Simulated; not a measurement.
The system is TiTe.

```
CELL_PARAMETERS angstrom
3.63109 0.00000 0.00000
0.00000 3.63109 0.00000
0.00000 0.00000 3.63109
ATOMIC_POSITIONS crystal
Ti 0.00000 0.00000 0.00000
Te 0.50000 0.50000 0.50000
```

The cell comes from a database or a generator and needn't be the stable form of this composition.

```yaml
Program: an electronic-structure code
Task: relaxation of cell and atoms
Functional: HSE03
Potentials_or_basis: built-in PAW
Cutoff: "420 eV (not typed: the program's choice for these potentials)"
k_mesh: 4 × 4 × 4
Occupations: fermi-dirac, width 0.05 eV
Spin: no spin polarisation
```

At the start: volume 23.94 Å³/atom.

Where does the relaxation end?

It ends after 6 steps and the volume is 19.63 Å³/atom (-18.0 %); space group Pm-3m (No. 221, to 0.05 Å).

The path:
| step | energy change (eV) | largest force (eV/Å) | volume (Å³) |
| --- | --- | --- | --- |
| 1 | 0.0000 | 0.0000 | 47.88 |
| 2 | -0.3978 | 0.0000 | 41.21 |
| 3 | -0.4205 | 0.0000 | 38.36 |
| 4 | -0.4272 | 0.0000 | 39.34 |
| 5 | -0.4273 | 0.0000 | 39.26 |
| 6 | -0.4252 | 0.0000 | 39.26 |

Final structure:
```xyz
2
Lattice="3.3987 0.0000 0.0000 0.0000 3.3987 0.0000 0.0000 0.0000 3.3987" Properties=species:S:1:pos:R:3 pbc="T T T"
Ti    0.0000    0.0000    0.0000
Te    1.6994    1.6994    1.6994
```

Caveat: the k mesh is coarse (spacing up to 0.43 Å⁻¹), so the values aren't converged, least of all with exact exchange; the volume moved by over 15 %; the plane-wave basis is chosen anew once the cell has moved, so the energies of steps on either side of that aren't comparable; the PAW data sets come from PBE, with cores solved anew for the run's functional, which leaves a small shift of forces and pressure.

A run of the HSE03 cell relaxation behind this (2 atoms in its input) took 57 s of wall time on 2 threads of Arm Neoverse V1, with a peak memory of 0.82 GiB. Launch command: `dft run input.yaml --threads 2 --pin off --max-ram 5632MiB --backend cpu --events-out ev --progress --plain --runs-dir out`. The host was shared, so the time is rough. The program was a development build.
